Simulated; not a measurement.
# Sn2Ir: the cost of one run

Program: an electronic-structure code. Level of theory: DFT PBE, scalar-relativistic, plane waves, PAW. These are calculated values, not measurements.

**1. The structure to begin with**

It takes space group P6/mmm (No. 191, hexagonal). Conventional cell: a = 4.041 Å, b = 4.041 Å, c = 4.363 Å, α = 90.00°, β = 90.00°, γ = 120.00°. Around Sn (site symmetry -6m2) lie 3 Sn at 2.33 Å. Ir (site symmetry 6/mmm) is surrounded by 12 Sn at 3.19 Å.

Coordinates:

```cif
data_structure
_symmetry_space_group_name_H-M 'P 1'
_symmetry_Int_Tables_number 1
_cell_length_a 4.0408
_cell_length_b 4.0408
_cell_length_c 4.3630
_cell_angle_alpha 90.000
_cell_angle_beta 90.000
_cell_angle_gamma 120.000
_cell_volume 61.70
loop_
_atom_site_label
_atom_site_type_symbol
_atom_site_fract_x
_atom_site_fract_y
_atom_site_fract_z
_atom_site_occupancy
Sn1 Sn 0.33333 0.66667 0.50000 1
Sn2 Sn 0.66667 0.33333 0.50000 1
Ir1 Ir 0.00000 0.00000 0.00000 1
```

(A quick probe on a coarse mesh, which set the mesh and smearing, is not shown.)

**3. Coarse relaxation**

input.yaml

```yaml
crystal:
  lattice:
    - [4.0408253364, 0.0, 0.0]
    - [-2.0204126682, 3.4994573936, 0.0]
    - [0.0, 0.0, 4.3630173898]
  atoms:
    - { symbol: Sn, position: [0.3333333333, 0.6666666667, 0.5] }
    - { symbol: Sn, position: [0.6666666667, 0.3333333333, 0.5] }
    - { symbol: Ir, position: [0.0, 0.0, 0.0] }
basis:
  ecutwfc: 420
kpoints:
  mp_grid: { grid: [6, 6, 4] }
hamiltonian:
  xc: pbe
scf:
  occupations: { method: gaussian, width: 0.1 }
  lower_state_search: "off"
output:
  forces: true
  stress: true
  eigenvalues: true
relax:
  adjacent_minimum: "off"
  f_tol: 0.04
  max_steps: 70
  cell: { stress_tol: 0.4 }
```

Started as:

```
$ dft run input.yaml --threads 1 --pin off --max-ram 2560MiB --backend cpu --events-out ev --progress --plain --runs-dir out
```

**Question.** How long does this run take on 1 thread of Arm Neoverse V1, shared host, and how much memory does it need?

About 42 s, with a peak of 0.35 GiB.
